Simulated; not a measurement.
# Si2Sn: one candidate of a structure search, part 2 of 3

Aim: relax a trial structure of Si2Sn and see where it ends.

DFT PBE, scalar-relativistic, plane waves, PAW.

### 3 Coarse relaxation

The input, input.yaml:

```yaml
crystal:
  lattice:
    - [3.02059938, 0.0, 0.0]
    - [-1.51029969, 2.61591579, 0.0]
    - [0.0, 0.0, 7.39892719]
  atoms:
    - { symbol: Si, position: [0.33333333, 0.66666667, 0.66666667] }
    - { symbol: Si, position: [0.66666667, 0.33333333, 0.33333333] }
    - { symbol: Sn, position: [0.0, 0.0, 0.0] }
basis:
  ecutwfc: 420
kpoints:
  mp_grid: { grid: [6, 6, 4] }
hamiltonian:
  xc: pbe
scf:
  occupations: { method: gaussian, width: 0.1 }
  lower_state_search: "off"
output:
  forces: true
  stress: true
  eigenvalues: true
relax:
  adjacent_minimum: "off"
  f_tol: 0.04
  max_steps: 70
  cell: { stress_tol: 0.4 }
```

Started as:

```bash
dft run input.yaml --threads 1 --pin off --max-ram 2560MiB --backend cpu --events-out ev --progress --plain --runs-dir out
```

Log:

```text
Warning: RAYON_NUM_THREADS=1 ignored (pool sized by the plan → 1); use --threads N
Engine: dft, aarch64-unknown-linux-gnu
Pseudopotentials: kind: paw
Pseudopotential: Si, paw, valence charge 4, recommended cutoff 420 eV (normal), Si.paw
Pseudopotential: Sn, paw, valence charge 14, recommended cutoff 420 eV (normal), Sn.paw
Functional definition: PBE
  parameter kappa = 0.804
  parameter beta = 0.06672455060314922
  exchange = pbe_x(kappa = kappa, mu = beta*pi^2/3)
  correlation = pbe_c(beta = beta)
Crystal: 3 atoms, lattice volume = 58.464 Å³
Basis set: ecut = 420 eV, 1081 PW (Γ), exchange–correlation on 48×48×100 points (8 copies of the dense FFT grid, shifted against one another)
Bands: 15, of which v1, the nominal top of the filled ones, is band 11 counted from 1 (10 counted from 0)
Symmetry: 12 space group operations
Space group: P-3m1 (ITA 164), of the structure as read, at distance tolerance 3.9e-5 Å
k-points: 24 of 144
Non-local potential: Si, projectors of the file, l = 0: 2, l = 1: 2, l = 2: 2
Non-local potential: Sn, projectors of the file, l = 0: 2, l = 1: 2, l = 2: 2, l = 3: 2
PAW form: soft (Blöchl's): semilocal exchange-correlation on the pseudo side does not see the compensation charge
PAW one-centre angular grid: Si, 110 points (default); XC on 64 Gauss nodes
PAW one-centre angular grid: Sn, 590 points (default); XC on 64 Gauss nodes
Initial density: superposition of atomic densities (neutral atoms: chi_scale 0, normalization atom), corrected by the library's trained network
Initial wavefunctions: pseudopotential atomic-orbital guess
Functional: x = pbe(κ = 0.804, μ = 0.2195149727645171), c = pbe(β = 0.06672455060314922)
SCF iter   1: F=—  HF=-7293.579564 eV  |F-HF|=—  |Δ(HF+E_count)|=         —  Δρ=3.26e-3  dr2=3.94e-2  ethr=1.77e-3  ⟨swp⟩=5.9  Hψ=2113  notcnv=0
preconditioner: auto → none  [metal: Δε(μ)=0.095 eV  Ē_g=15.298 eV  σ=0.100 eV  W_gap=0.46  n_scr=4 (ndim 8)  ℏωp=22.8 eV  f_vac=0.000  D(μ)=2.95/eV (n_scr^D=36)  sad-step TF]
SCF iter   2: F=—  HF=-7293.576542 eV  |F-HF|=—  |Δ(HF+E_count)|=   3.02e-3  Δρ=2.25e-3  dr2=2.22e-2  ethr=1.79e-4  ⟨swp⟩=1.2  Hψ=556  notcnv=0
SCF iter   3: F=—  HF=-7293.574777 eV  |F-HF|=—  |Δ(HF+E_count)|=   1.76e-3  Δρ=1.36e-3  dr2=7.66e-3  ethr=1.01e-4  ⟨swp⟩=2.0  Hψ=416  notcnv=0  defer=1
SCF iter   4: F=—  HF=-7293.573694 eV  |F-HF|=—  |Δ(HF+E_count)|=   1.08e-3  Δρ=3.41e-4  dr2=1.86e-4  ethr=3.48e-5  ⟨swp⟩=1.6  Hψ=385  notcnv=0
SCF iter   5: F=—  HF=-7293.573673 eV  |F-HF|=—  |Δ(HF+E_count)|=   2.02e-5  Δρ=6.40e-5  dr2=1.24e-5  ethr=8.44e-7  ⟨swp⟩=2.1  Hψ=591  notcnv=0
SCF iter   6: F=—  HF=-7293.573661 eV  |F-HF|=—  |Δ(HF+E_count)|=   1.27e-5  Δρ=1.29e-5  dr2=1.59e-7  ethr=5.65e-8  ⟨swp⟩=1.7  Hψ=398  notcnv=0
SCF iter   7: F=-7293.573661 eV  HF=-7293.573661 eV  |F-HF|=5.93e-10  |Δ(HF+E_count)|=   4.13e-8  Δρ=1.56e-6  dr2=1.67e-9  ethr=4.55e-10  ⟨swp⟩=7.0  Hψ=1690  notcnv=0
SCF 1 converged in 7 iterations: F = -7293.573661 eV  dr2 = 1.67e-9
relax step   1: F+E_penalty+E_count = -7293.57366070 eV  Δ(F+E_penalty+E_count) = +0.000e0 eV  max|allowed force component| = 1.225e0 eV/Å  Δτ_max = 0.0000 Å  P = +3.345 GPa  Ω = 58.464 Å³  (7 SCF iters, dr2 threshold 1.00e-7 eV, accepted)
Crystal: 3 atoms, lattice volume = 61.053 Å³
Basis set: ecut = 420 eV, 1177 PW (Γ), exchange–correlation on 48×48×100 points (8 copies of the dense FFT grid, shifted against one another)
Initial density: handed on by an earlier stage of this run
Initial wavefunctions: those handed on with the density
iter 1 solved again at ethr=1.24e-3 eV; its pass at ethr=3.10e-3 eV (dr2=2.72e-1 eV) is discarded
SCF iter   1: F=—  HF=-7294.198361 eV  |F-HF|=—  |Δ(HF+E_count)|=         —  Δρ=8.74e-3  dr2=2.74e-1  ethr=1.24e-3  ⟨swp⟩=1.0  Hψ=2583  notcnv=0
preconditioner: auto → none  [metal: Δε(μ)=0.016 eV  Ē_g=15.140 eV  σ=0.100 eV  W_gap=0.09  n_scr=4 (ndim 8)  ℏωp=22.3 eV  f_vac=0.000  D(μ)=2.19/eV (n_scr^D=22)]
SCF iter   2: F=—  HF=-7294.164815 eV  |F-HF|=—  |Δ(HF+E_count)|=   3.35e-2  Δρ=5.19e-3  dr2=5.54e-2  ethr=1.24e-3  ⟨swp⟩=2.7  Hψ=594  notcnv=0  defer=1
SCF iter   3: F=—  HF=-7294.155895 eV  |F-HF|=—  |Δ(HF+E_count)|=   8.92e-3  Δρ=2.44e-3  dr2=2.97e-3  ethr=2.52e-4  ⟨swp⟩=1.2  Hψ=526  notcnv=0  defer=1
SCF iter   4: F=—  HF=-7294.155938 eV  |F-HF|=—  |Δ(HF+E_count)|=   4.31e-5  Δρ=2.33e-4  dr2=8.21e-5  ethr=1.35e-5  ⟨swp⟩=1.2  Hψ=376  notcnv=0  defer=1
SCF iter   5: F=—  HF=-7294.155959 eV  |F-HF|=—  |Δ(HF+E_count)|=   2.13e-5  Δρ=3.28e-5  dr2=1.90e-6  ethr=3.73e-7  ⟨swp⟩=1.9  Hψ=422  notcnv=0  defer=1
SCF iter   6: F=-7294.155959 eV  HF=-7294.155959 eV  |F-HF|=9.32e-8  |Δ(HF+E_count)|=   1.50e-7  Δρ=1.04e-5  dr2=1.40e-7  ethr=1.36e-9  ⟨swp⟩=7.5  Hψ=1840  notcnv=0
SCF 2 converged in 6 iterations: F = -7294.155959 eV  dr2 = 1.40e-7
relax step   2: F+E_penalty+E_count = -7294.15595919 eV  Δ(F+E_penalty+E_count) = -5.823e-1 eV  max|allowed force component| = 1.186e0 eV/Å  Δτ_max = 0.1950 Å  P = -1.255 GPa  Ω = 61.053 Å³  energy of the carried Pulay correction = -5.977e-4 eV  (6 SCF iters, dr2 threshold 3.00e-7 eV, accepted)
Crystal: 3 atoms, lattice volume = 60.339 Å³
Basis set: ecut = 420 eV, 1153 PW (Γ), exchange–correlation on 48×48×100 points (8 copies of the dense FFT grid, shifted against one another)
iter 1 solved again at ethr=5.26e-4 eV; its pass at ethr=3.10e-3 eV (dr2=1.16e-1 eV) is discarded
SCF iter   1: F=—  HF=-7294.410871 eV  |F-HF|=—  |Δ(HF+E_count)|=         —  Δρ=7.56e-3  dr2=1.20e-1  ethr=5.26e-4  ⟨swp⟩=1.0  Hψ=2736  notcnv=0
preconditioner: auto → none  [insulator: Δε(μ)=0.278 eV  Ē_g=15.254 eV  σ=0.100 eV  W_gap=0.91  n_scr=4 (ndim 8)  ℏωp=22.4 eV  f_vac=0.000  D(μ)=0.43/eV (n_scr^D=2)  ε∞_Penn≈3.2]
SCF iter   2: F=—  HF=-7294.382451 eV  |F-HF|=—  |Δ(HF+E_count)|=   2.84e-2  Δρ=2.99e-3  dr2=4.19e-3  ethr=5.26e-4  ⟨swp⟩=2.0  Hψ=543  notcnv=0
SCF iter   3: F=—  HF=-7294.381810 eV  |F-HF|=—  |Δ(HF+E_count)|=   6.41e-4  Δρ=1.29e-3  dr2=7.68e-4  ethr=1.90e-5  ⟨swp⟩=1.2  Hψ=500  notcnv=0
SCF iter   4: F=—  HF=-7294.381749 eV  |F-HF|=—  |Δ(HF+E_count)|=   6.11e-5  Δρ=1.33e-4  dr2=5.69e-6  ethr=3.49e-6  ⟨swp⟩=2.2  Hψ=434  notcnv=0
SCF iter   5: F=—  HF=-7294.381752 eV  |F-HF|=—  |Δ(HF+E_count)|=   3.25e-6  Δρ=2.70e-5  dr2=3.00e-7  ethr=2.58e-8  ⟨swp⟩=2.2  Hψ=504  notcnv=0
SCF iter   6: F=-7294.381752 eV  HF=-7294.381752 eV  |F-HF|=1.96e-9  |Δ(HF+E_count)|=   9.54e-8  Δρ=3.90e-6  dr2=5.43e-9  ethr=1.36e-9  ⟨swp⟩=3.2  Hψ=1380  notcnv=0
SCF 3 converged in 6 iterations: F = -7294.381752 eV  dr2 = 5.43e-9
relax step   3: F+E_penalty+E_count = -7294.38175245 eV  Δ(F+E_penalty+E_count) = -2.258e-1 eV  max|allowed force component| = 7.950e-1 eV/Å  Δτ_max = 0.1902 Å  P = +2.093 GPa  Ω = 60.339 Å³  energy of the carried Pulay correction = -4.355e-4 eV  (6 SCF iters, dr2 threshold 3.00e-7 eV, accepted)
Crystal: 3 atoms, lattice volume = 61.171 Å³
Basis set: ecut = 420 eV, 1189 PW (Γ), exchange–correlation on 48×48×100 points (8 copies of the dense FFT grid, shifted against one another)
iter 1 solved again at ethr=3.08e-5 eV; its pass at ethr=3.10e-3 eV (dr2=6.77e-3 eV) is discarded
SCF iter   1: F=—  HF=-7294.413125 eV  |F-HF|=—  |Δ(HF+E_count)|=         —  Δρ=2.64e-3  dr2=6.36e-3  ethr=3.08e-5  ⟨swp⟩=1.2  Hψ=2609  notcnv=0
preconditioner: auto → none  [insulator: Δε(μ)=0.241 eV  Ē_g=15.276 eV  σ=0.100 eV  W_gap=0.83  n_scr=4 (ndim 8)  ℏωp=22.3 eV  f_vac=0.000  D(μ)=0.35/eV (n_scr^D=2)  ε∞_Penn≈3.1]
SCF iter   2: F=—  HF=-7294.411138 eV  |F-HF|=—  |Δ(HF+E_count)|=   1.99e-3  Δρ=1.11e-3  dr2=6.77e-4  ethr=2.89e-5  ⟨swp⟩=2.0  Hψ=445  notcnv=0
SCF iter   3: F=—  HF=-7294.410985 eV  |F-HF|=—  |Δ(HF+E_count)|=   1.53e-4  Δρ=3.84e-4  dr2=1.69e-4  ethr=3.08e-6  ⟨swp⟩=2.0  Hψ=443  notcnv=0
SCF iter   4: F=—  HF=-7294.410959 eV  |F-HF|=—  |Δ(HF+E_count)|=   2.55e-5  Δρ=1.07e-4  dr2=4.27e-6  ethr=7.66e-7  ⟨swp⟩=2.0  Hψ=425  notcnv=0
iter 5 did not close the SCF: its close was put off for the readings that it lacked (scf_convergence_deferred on its scf_iter line)
SCF iter   5: F=-7294.410960 eV  HF=-7294.410960 eV  |F-HF|=2.67e-8  |Δ(HF+E_count)|=   3.76e-7  Δρ=2.29e-5  dr2=1.82e-7  ethr=1.94e-8  ⟨swp⟩=2.4  Hψ=475  notcnv=0
SCF iter   6: F=-7294.410960 eV  HF=-7294.410960 eV  |F-HF|=2.19e-9  |Δ(HF+E_count)|=   4.48e-8  Δρ=2.54e-6  dr2=2.68e-9  ethr=8.27e-10  ⟨swp⟩=2.9  Hψ=1419  notcnv=0
SCF 4 converged in 6 iterations: F = -7294.410960 eV  dr2 = 2.68e-9
relax step   4: F+E_penalty+E_count = -7294.41095978 eV  Δ(F+E_penalty+E_count) = -2.921e-2 eV  max|allowed force component| = 4.443e-1 eV/Å  Δτ_max = 0.0714 Å  P = -0.817 GPa  Ω = 61.171 Å³  energy of the carried Pulay correction = -6.242e-4 eV  (6 SCF iters, dr2 threshold 3.00e-7 eV, accepted)
Crystal: 3 atoms, lattice volume = 61.127 Å³
Basis set: ecut = 420 eV, 1163 PW (Γ), exchange–correlation on 48×48×100 points (8 copies of the dense FFT grid, shifted against one another)
iter 1 solved again at ethr=9.55e-6 eV; its pass at ethr=3.10e-3 eV (dr2=2.10e-3 eV) is discarded
SCF iter   1: F=—  HF=-7294.429583 eV  |F-HF|=—  |Δ(HF+E_count)|=         —  Δρ=1.36e-3  dr2=2.13e-3  ethr=9.55e-6  ⟨swp⟩=2.0  Hψ=2735  notcnv=0
preconditioner: auto → none  [insulator: Δε(μ)=0.183 eV  Ē_g=15.243 eV  σ=0.100 eV  W_gap=0.67  n_scr=10 (ndim 8)  ℏωp=22.3 eV  f_vac=0.000  D(μ)=0.55/eV (n_scr^D=2)  ε∞_Penn≈3.1]
SCF iter   2: F=—  HF=-7294.429002 eV  |F-HF|=—  |Δ(HF+E_count)|=   5.81e-4  Δρ=5.17e-4  dr2=2.52e-4  ethr=9.55e-6  ⟨swp⟩=2.0  Hψ=448  notcnv=0
SCF iter   3: F=—  HF=-7294.428951 eV  |F-HF|=—  |Δ(HF+E_count)|=   5.15e-5  Δρ=2.10e-4  dr2=2.40e-5  ethr=1.15e-6  ⟨swp⟩=1.9  Hψ=410  notcnv=0
SCF iter   4: F=—  HF=-7294.428946 eV  |F-HF|=—  |Δ(HF+E_count)|=   4.52e-6  Δρ=3.41e-5  dr2=3.41e-7  ethr=1.09e-7  ⟨swp⟩=2.1  Hψ=485  notcnv=0
iter 5 did not close the SCF: its close was put off for the readings that it lacked (scf_convergence_deferred on its scf_iter line)
SCF iter   5: F=-7294.428946 eV  HF=-7294.428946 eV  |F-HF|=2.71e-9  |Δ(HF+E_count)|=   8.47e-8  Δρ=8.25e-6  dr2=2.23e-8  ethr=1.55e-9  ⟨swp⟩=2.3  Hψ=490  notcnv=0
SCF iter   6: F=-7294.428946 eV  HF=-7294.428946 eV  |F-HF|=6.95e-10  |Δ(HF+E_count)|=   5.76e-9  Δρ=1.01e-6  dr2=6.77e-10  ethr=1.01e-10  ⟨swp⟩=1.8  Hψ=1165  notcnv=0
SCF 5 converged in 6 iterations: F = -7294.428946 eV  dr2 = 6.77e-10
relax step   5: F+E_penalty+E_count = -7294.42894634 eV  Δ(F+E_penalty+E_count) = -1.799e-2 eV  max|allowed force component| = 2.408e-3 eV/Å  Δτ_max = 0.0158 Å  P = -0.427 GPa  Ω = 61.127 Å³  energy of the carried Pulay correction = -6.143e-4 eV  (6 SCF iters, dr2 threshold 3.00e-7 eV, accepted)
Crystal: 3 atoms, lattice volume = 60.865 Å³
iter 1 solved again at ethr=2.47e-6 eV; its pass at ethr=3.10e-3 eV (dr2=5.43e-4 eV) is discarded
SCF iter   1: F=—  HF=-7294.431438 eV  |F-HF|=—  |Δ(HF+E_count)|=         —  Δρ=4.62e-4  dr2=5.74e-4  ethr=2.47e-6  ⟨swp⟩=2.0  Hψ=2421  notcnv=0
preconditioner: auto → none  [insulator: Δε(μ)=0.292 eV  Ē_g=15.265 eV  σ=0.100 eV  W_gap=0.73  n_scr=4 (ndim 8)  ℏωp=22.3 eV  f_vac=0.000  D(μ)=0.51/eV (n_scr^D=2)  ε∞_Penn≈3.1]
SCF iter   2: F=—  HF=-7294.431293 eV  |F-HF|=—  |Δ(HF+E_count)|=   1.44e-4  Δρ=1.30e-4  dr2=3.49e-5  ethr=2.47e-6  ⟨swp⟩=2.0  Hψ=449  notcnv=0
SCF iter   3: F=—  HF=-7294.431292 eV  |F-HF|=—  |Δ(HF+E_count)|=   1.82e-6  Δρ=6.27e-5  dr2=2.13e-6  ethr=1.59e-7  ⟨swp⟩=1.9  Hψ=422  notcnv=0
iter 4 did not close the SCF: its close was put off for the readings that it lacked (scf_convergence_deferred on its scf_iter line)
SCF iter   4: F=-7294.431292 eV  HF=-7294.431292 eV  |F-HF|=8.48e-9  |Δ(HF+E_count)|=   1.17e-7  Δρ=1.42e-5  dr2=8.91e-8  ethr=9.70e-9  ⟨swp⟩=2.4  Hψ=489  notcnv=0
iter 5 did not close the SCF: its close was put off for the readings that it lacked (scf_convergence_deferred on its scf_iter line)
SCF iter   5: F=-7294.431292 eV  HF=-7294.431292 eV  |F-HF|=4.58e-10  |Δ(HF+E_count)|=   1.67e-8  Δρ=2.17e-6  dr2=1.77e-9  ethr=4.05e-10  ⟨swp⟩=2.3  Hψ=591  notcnv=0
SCF iter   6: F=-7294.431292 eV  HF=-7294.431292 eV  |F-HF|=6.91e-11  |Δ(HF+E_count)|=  7.55e-10  Δρ=4.24e-7  dr2=8.53e-11  ethr=8.05e-12  ⟨swp⟩=1.6  Hψ=1052  notcnv=0
SCF 6 converged in 6 iterations: F = -7294.431292 eV  dr2 = 8.53e-11
relax step   6: F+E_penalty+E_count = -7294.43129153 eV  Δ(F+E_penalty+E_count) = -2.345e-3 eV  max|allowed force component| = 9.243e-4 eV/Å  Δτ_max = 0.0033 Å  P = -0.095 GPa  Ω = 60.865 Å³  energy of the carried Pulay correction = -5.551e-4 eV  (6 SCF iters, dr2 threshold 3.00e-7 eV, accepted)
Basis set: ecut = 420 eV, 1163 PW (Γ), exchange–correlation on 48×48×96 points (8 copies of the dense FFT grid, shifted against one another)
Initial wavefunctions: pseudopotential atomic-orbital guess (no wavefunctions were taken with the density)
iter 1 solved again at ethr=2.50e-7 eV; its pass at ethr=3.10e-3 eV (dr2=5.50e-5 eV) is discarded
SCF iter   1: F=—  HF=-7294.431906 eV  |F-HF|=—  |Δ(HF+E_count)|=         —  Δρ=5.52e-5  dr2=2.39e-7  ethr=2.50e-7  ⟨swp⟩=3.0  Hψ=3114  notcnv=0
preconditioner: auto → none  [insulator: Δε(μ)=0.289 eV  Ē_g=15.270 eV  σ=0.100 eV  W_gap=0.73  n_scr=4 (ndim 8)  ℏωp=22.3 eV  f_vac=0.000  D(μ)=0.52/eV (n_scr^D=2)  ε∞_Penn≈3.1]
SCF iter   2: F=—  HF=-7294.431921 eV  |F-HF|=—  |Δ(HF+E_count)|=   1.51e-5  Δρ=2.70e-5  dr2=5.55e-8  ethr=1.08e-9  ⟨swp⟩=2.0  Hψ=621  notcnv=0
SCF iter   3: F=—  HF=-7294.431922 eV  |F-HF|=—  |Δ(HF+E_count)|=   4.47e-7  Δρ=5.26e-6  dr2=2.40e-9  ethr=2.52e-10  ⟨swp⟩=2.0  Hψ=514  notcnv=0
iter 4 did not close the SCF: its close was put off for the readings that it lacked (scf_convergence_deferred on its scf_iter line)
SCF iter   4: F=-7294.431922 eV  HF=-7294.431922 eV  |F-HF|=8.82e-11  |Δ(HF+E_count)|=   1.74e-8  Δρ=5.09e-7  dr2=6.91e-11  ethr=1.09e-11  ⟨swp⟩=2.0  Hψ=620  notcnv=0
iter 5 did not close the SCF: its close was put off for the readings that it lacked (scf_convergence_deferred on its scf_iter line)
SCF iter   5: F=-7294.431922 eV  HF=-7294.431922 eV  |F-HF|=0.00e0  |Δ(HF+E_count)|=  9.55e-11  Δρ=1.28e-7  dr2=5.78e-12  ethr=1.00e-12  ⟨swp⟩=1.4  Hψ=424  notcnv=0
SCF iter   6: F=-7294.431922 eV  HF=-7294.431922 eV  |F-HF|=9.09e-13  |Δ(HF+E_count)|=  1.82e-12  Δρ=1.95e-8  dr2=8.95e-13  ethr=1.00e-12  ⟨swp⟩=2.0  Hψ=911  notcnv=0
SCF 7 converged in 6 iterations: F = -7294.431922 eV  dr2 = 8.95e-13
relax step   7: F+E_penalty+E_count = -7294.43192160 eV  Δ(F+E_penalty+E_count) = -6.301e-4 eV  max|allowed force component| = 7.836e-4 eV/Å  Δτ_max = 0.0000 Å  P = -0.097 GPa  Ω = 60.865 Å³  stress off target by 1.21e-1 GPa  SCF on the basis re-selected at this cell (its energy is not comparable with the rows above)  (6 SCF iters)
basis re-selected at this cell: Δ(F+E_penalty+E_count) = -6.301e-4 eV, ΔP = -0.001 GPa vs the last step (what re-selecting the basis moved, of the pressure what is left beyond the Pulay correction that the steps carried, after the strain that the cell walked since its last selection, with what the two solves' SCF thresholds leave and, on support functions, any second-order correction that the steps lacked; it is no measure of the basis error at this ecutwfc). The dense FFT grid was sized anew with the basis: this SCF ran on 24×24×48 points, the steps before it on 24×24×50, so part of this shift can come from that change (see relax.cell in the input reference). This SCF's stress stands 1.21e-1 GPa from its target on what of the cell is left free (relax.cell.stress_tol is 4.00e-1 GPa) and its largest allowed force component is 7.84e-4 eV/Å (relax.f_tol is 4.00e-2 eV/Å): within both
SCF converged after 6 iterations
Free energy (F): -7294.431922 eV
Harris-Foulkes:  -7294.431922 eV  (|F-HF|=9.09e-13)
Internal energy: -7294.429343 eV  (E = F + TS)
E sigma→0 (E₀):  -7294.430632 eV
Entropy (-TS):   -0.002579 eV (-0.860 meV/atom)
Fermi energy:    9.598301 eV
--- Per-component energies (eV) ---
  E_band       = -64.796911
  E_kinetic    = 263.885116
  E_local      = -1296.253019  (includes V_loc(G=0)·N_el)
  E_nonlocal   = 18.796081
  E_hartree    = 747.369713
  E_xc         = -493.249363
  E_vxc        = -189.663724  (∫ρ·V_xc dr)
  E_paw        = -5158.883070  (= ΣΔE_a)
  E_vpaw       = -356.300825  (= ΣTr[D̂ρ^β])
  E_aug_tail   = 0.000014  (compensation charges beyond the density's cutoff)
  E_ewald      = -1376.094815
  E_smearing   = -0.002579  (= −TS)
  E_closure    = 0.000000  (closes the sum)
  Σ components = -7294.431922   (vs F -7294.431922, Δ=0.00e0)
--- Forces (eV/Å), atoms counted from 1 ---
  atom   1  Si     0.00000000    -0.00000000     0.00078357
  atom   2  Si    -0.00000000     0.00000000    -0.00078357
  atom   3  Sn     0.00000000     0.00000000     0.00000000
  max |Σ_I F_I| component: 2.31e-18 eV/Å
--- Stress (GPa, compression-positive) ---
       -0.084342      -0.000000       0.000000
        0.000000      -0.084342       0.000000
        0.000000       0.000000      -0.121484
  P = ⅓ Tr σ = -0.0967 GPa (-0.967 kbar)
--- Band table (eV; the first three rows and the last of 24) ---
  k-point 0: bands = ["-12.1394", "-12.1093", "-12.1093", "-11.9418", "-11.9418", "-2.9352", "-0.5272", "1.5156", "8.9601", "9.6597", "13.5744", "13.5744", "15.6860", "15.6860", "17.7042"]
  k-point 1: bands = ["-12.1393", "-12.1093", "-12.1093", "-11.9418", "-11.9418", "-2.8214", "-1.0413", "2.4293", "6.6970", "12.1614", "13.5723", "13.5723", "15.7664", "15.7664", "17.6381"]
  k-point 2: bands = ["-12.1392", "-12.1093", "-12.1093", "-11.9418", "-11.9418", "-2.6638", "-1.4645", "3.8268", "4.8733", "13.5701", "13.5701", "14.3087", "15.8596", "15.8596", "16.5296"]
  k-point 23: bands = ["-12.0393", "-12.0393", "-11.9952", "-11.9952", "-11.9555", "3.0074", "3.0074", "4.7075", "5.1724", "6.1674", "6.1674", "9.9263", "9.9263", "10.9399", "11.4107"]
--- Relaxed structure (6 steps of the walk, 6 accepted, 1 SCFs on fresh bases) ---
  F+E_penalty+E_count = -7294.43192160 eV   max|allowed force component| = 7.836e-4 eV/Å   (the final SCF, on the basis selected at the relaxed cell)
  cell:  # Å, volume = 60.8652 Å³
    - [3.1419472567682023, 0.0, -2.9228487658024333e-33]
    - [-1.5709736283841012, 2.7210061417120923, -1.8270518133034412e-33]
    - [-1.5298051440232355e-32, 7.34306469131153e-33, 7.119353055597025]
  atoms:
    - { symbol: Si, position: [0.33333333333333326, 0.6666666666666665, 0.6216588072381475] }
    - { symbol: Si, position: [0.6666666666666666, 0.33333333333333326, 0.3783411927618526] }
    - { symbol: Sn, position: [5.754236757886244e-34, -1.3497649935777799e-34, -2.3137647991157077e-35] }
```

Run time: 12 s. Hardware: 1 thread of Arm Neoverse V1, shared host; peak memory 0.33 GiB.

The steps of the relaxation:

| step | E - E(step 1) (eV/cell) | largest force component (eV/Å) | pressure (GPa) | volume (Å³) |
| --- | --- | --- | --- | --- |
| 1 | 0.0000 | 1.2254 | 3.35 | 58.46 |
| 2 | -0.5823 | 1.1858 | -1.25 | 61.05 |
| 3 | -0.8081 | 0.7950 | 2.09 | 60.34 |
| 4 | -0.8373 | 0.4443 | -0.82 | 61.17 |
| 5 | -0.8553 | 0.0024 | -0.43 | 61.13 |
| 6 | -0.8576 | 0.0009 | -0.10 | 60.87 |
| 7 | -0.8583 | 0.0008 | -0.10 | 60.87 |

Step 1 is the start. Step 7 repeats the geometry before it on a plane-wave basis chosen anew for that cell, so its energy need not be comparable with the rows above.

|  | before | after | change |
| --- | --- | --- | --- |
| a (Å) | 3.021 | 3.142 | +4.0 % |
| b (Å) | 3.021 | 3.142 | +4.0 % |
| c (Å) | 7.399 | 7.119 | -3.8 % |
| volume (Å³/atom) | 19.49 | 20.29 | +4.1 % |
| shortest distance (Å) | 3.021 | 2.508 | -17.0 % |
| space group (0.01 Å) | P-3m1 | P-3m1 | same |

Forces and stress were held to the start's 12 operations: a distortion of lower symmetry was not tested.

(Continued in part 3 of 3.)
